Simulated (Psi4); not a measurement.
# HfN4H8 (SMILES N[Hf](N)(N)N): B2PLYP/def2-SVP (core potential, density fitting for correlation)

What is the vertical ionisation energy of HfN4H8 at B2PLYP/def2-SVP (core potential, density fitting for correlation)? 

Program for the calculation: Psi4 1.11.

**1. The system as given**

The species is HfN4H8 (13 atoms), meant as a singlet with charge 0. SMILES: `N[Hf](N)(N)N`. The coordinates come from a PBE0-D4/def2-TZVP relaxation. This is one conformer, not always the lowest.

Bond lengths: N1–Hf2 2.048 Å, Hf2–N3 2.048 Å, Hf2–N4 2.048 Å, Hf2–N5 2.048 Å, N1–H6 1.010 Å, N1–H7 1.011 Å, N3–H8 1.011 Å, N3–H9 1.010 Å, N4–H10 1.010 Å, N4–H11 1.011 Å, N5–H12 1.010 Å, N5–H13 1.011 Å. Some angles: N1–Hf2–N3 108.5°, N1–Hf2–N4 109.9°, N1–Hf2–N5 109.9°, N3–Hf2–N4 110.0°, N3–Hf2–N5 110.0°, N4–Hf2–N5 108.5°, Hf2–N1–H6 127.0°, Hf2–N1–H7 124.3°, Hf2–N3–H8 124.3°, Hf2–N3–H9 127.0°.

**2. A single-point energy at B2PLYP/def2-SVP (core potential, density fitting for correlation)**

Input file h8hfn4.dat:

```
memory 2200 mb

molecule {
  0 1
  N     -3.57590985     1.02018755    -1.07204163
  Hf     0.00032125    -0.00035905     0.00034015
  N     -0.17542328    -3.45432487     1.73860473
  N      2.30206437    -0.19832676    -3.10502789
  N      1.44923096     2.63437270     2.43750104
  H     -4.40699250     2.72037414    -0.82994882
  H     -4.85997875    -0.18199952    -1.81695277
  H     -1.54778018    -3.97547354     2.96099297
  H      0.96820118    -4.95163047     1.43842173
  H      1.76362470    -0.21871690    -4.93513316
  H      4.21047988    -0.15401268    -3.03482457
  H      1.66836361     2.45702191     4.32441147
  H      2.20374191     4.30288749     1.89367565
  units au
  symmetry c1
}

set basis def2-SVP
set puream true
set e_convergence 1e-09
set d_convergence 1e-08
set scf_type pk
set dft_radial_points 99
set dft_spherical_points 590
set num_frozen_docc 4

result = energy("b2plyp")
print_variables()
```

Run with:

```sh
$ psi4 h8hfn4.dat h8hfn4.out -n 1
```

h8hfn4.out:

```text
[...]
    !!!  WARNING: ECP capability is in beta. Please check occupations closely.  !!!
[...]
  Running in c1 symmetry.
[...]
  Nuclear repulsion =  208.064739195197006
[...]
  Multiplicity = 1
[...]
  Nalpha       = 24
  Nbeta        = 24
[...]
    Number of basis functions: 128
[...]
   @RKS iter   1:  -270.43059686611559   -8.09609e-01   9.90292e-03 ADIIS/DIIS
[...]
   @RKS iter  11:  -271.15024896161344   -9.83391e-12   4.40633e-09 DIIS
[...]
    Orbital Energies [Eh]
    ---------------------
    Doubly Occupied:
       1A    -14.790062     2A    -14.790006     3A    -14.789984
       4A    -14.789966     5A     -2.617747     6A     -1.396121
       7A     -1.395922     8A     -1.395915     9A     -0.906437
      10A     -0.894276    11A     -0.894268    12A     -0.893930
      13A     -0.523962    14A     -0.521139    15A     -0.517686
      16A     -0.517672    17A     -0.440955    18A     -0.410635
      19A     -0.410076    20A     -0.410049    21A     -0.313213
      22A     -0.298001    23A     -0.286511    24A     -0.286461
[...]
  @RKS Final Energy:  -271.15024896161344
   => Energetics <=
    Nuclear Repulsion Energy =            208.0647391951970064
    One-Electron Energy =                -796.8469556439933967
    Two-Electron Energy =                 335.2119394277072502
    DFT Exchange-Correlation Energy =     -17.5799719405243700
    Empirical Dispersion Energy =           0.0000000000000000
    VV10 Nonlocal Energy =                  0.0000000000000000
    Total Energy =                       -271.1502489616134994
[...]
 Multipole Moments:
 ------------------------------------------------------------------------------------
     Multipole            Electronic (a.u.)      Nuclear  (a.u.)        Total (a.u.)
 ------------------------------------------------------------------------------------
 L = 1.  Multiply by 2.5417464519 to convert [e a0] to [Debye]
 Dipole X            :          0.0085431           -0.0079492            0.0005939
 Dipole Y            :         -0.0178314            0.0152612           -0.0025703
 Dipole Z            :          0.0130244           -0.0115347            0.0014896
 Magnitude           :                                                    0.0030295
[...]
```

Run time: 24 s. Hardware: 1 thread of Intel Xeon 6975P-C (Granite Rapids), shared host; peak memory 0.94 GiB.

**3. The doublet cation**

Input file job.dat:

```
memory 2200 MB

molecule system {
  1 2
  N
  Hf 1 2.048192
  N 2 2.048287 1 108.5273
  N 2 2.048164 1 109.91759 3 120.31153
  N 2 2.04819 4 108.50567 1 -120.23767
  H 1 1.009598 2 127.03486 4 -105.55474
  H 1 1.01085 6 108.51176 2 175.30902
  H 3 1.01088 2 124.293 4 -161.00682
  H 3 1.009593 8 108.4942 2 -175.57325
  H 4 1.009553 2 127.03924 5 -133.99532
  H 4 1.010845 10 108.51001 2 -175.59205
  H 5 1.009592 2 127.04768 4 -134.36609
  H 5 1.01085 12 108.50543 2 -175.37786
  symmetry c1
  no_reorient
  no_com
}

set {
  reference            uks
  puream               true
  e_convergence        1e-09
  d_convergence        1e-08
  scf_type             pk
  dft_radial_points    99
  dft_spherical_points 590
  num_frozen_docc      4
  maxiter              100
}

e, wfn = energy('b2plyp/def2-SVP', return_wfn=True)
print_variables()
```

Run with:

```sh
$ psi4 -i job.dat -o job.out -n 1
```

job.out:

```text
[...]
    !!!  WARNING: ECP capability is in beta. Please check occupations closely.  !!!
[...]
  Running in c1 symmetry.
[...]
  Nuclear repulsion =  208.064729756711984
[...]
  Multiplicity = 2
[...]
  Nalpha       = 24
  Nbeta        = 23
[...]
    Number of basis functions: 128
[...]
   @UKS iter   1:  -270.29244827456773   -5.93416e-01   8.49088e-03 ADIIS/DIIS
[...]
   @UKS iter  32:  -270.84110355317733   -7.37259e-11   6.28227e-09 DIIS
[...]
   @S^2 Observed:                8.085508428E-01
[...]
    Orbital Energies [Eh]
    ---------------------
    Alpha Occupied:
       1A    -15.072341     2A    -15.065348     3A    -14.957595
       4A    -14.957556     5A     -2.816458     6A     -1.599457
       7A     -1.595147     8A     -1.592074     9A     -1.175899
      10A     -1.166448    11A     -1.062071    12A     -1.056328
      13A     -0.775925    14A     -0.768484    15A     -0.686733
      16A     -0.682062    17A     -0.680057    18A     -0.664358
      19A     -0.606811    20A     -0.595248    21A     -0.586729
      22A     -0.572069    23A     -0.471428    24A     -0.450115
    Alpha Virtual:
      25A     -0.129510    26A     -0.119472    27A     -0.104972
[...]
  @UKS Final Energy:  -270.84110355317733
   => Energetics <=
    Nuclear Repulsion Energy =            208.0647297567119836
    One-Electron Energy =                -786.9090976361551384
    Two-Electron Energy =                 325.4306517948244846
    DFT Exchange-Correlation Energy =     -17.4273874685587167
    Empirical Dispersion Energy =           0.0000000000000000
    VV10 Nonlocal Energy =                  0.0000000000000000
    Total Energy =                       -270.8411035531773337
  UHF NO Occupations:
  HONO-2 :   22  A 1.9994160
  HONO-1 :   23  A 1.9721411
[...]
 Multipole Moments:
 ------------------------------------------------------------------------------------
     Multipole            Electronic (a.u.)      Nuclear  (a.u.)        Total (a.u.)
 ------------------------------------------------------------------------------------
 L = 1.  Multiply by 2.5417464519 to convert [e a0] to [Debye]
 Dipole X            :         -0.0676029            0.0022126           -0.0653903
 Dipole Y            :          1.1413681            0.0145699            1.1559380
 Dipole Z            :          0.8463570           -0.0145594            0.8317976
 Magnitude           :                                                    1.4256072
[...]
```

Run time: 85 s. Hardware: 1 thread of Intel Xeon 6975P-C (Granite Rapids), shared host; peak memory 0.94 GiB.

**4. Results**

Level: B2PLYP/def2-SVP (core potential, density fitting for correlation), 4 core orbitals frozen.

| quantity | value |
| --- | --- |
| singlet HfN4H8: total energy | -271.45746 Eh |
| singlet HfN4H8: HOMO energy (SCF part's orbitals) | -7.79 eV |
| singlet HfN4H8: LUMO energy (SCF part's orbitals) | 1.12 eV |
| singlet HfN4H8: HOMO–LUMO gap (SCF part's orbitals) | 8.91 eV |
| doublet cation: total energy | -271.14585 Eh |
| doublet cation: HOMO energy (SCF part's orbitals) (highest over α and β) | -12.21 eV |
| doublet cation: LUMO energy (SCF part's orbitals) (lowest over α and β) | -9.10 eV |
| doublet cation: ⟨S²⟩ | 0.809 |
| vertical ionisation energy (to the doublet cation) | 8.479 eV |

In words: The vertical ionisation energy comes to 8.48 eV (196 kcal/mol). −ε(HOMO) before ionisation, 7.79 eV, is 0.68 eV below this ionisation energy.
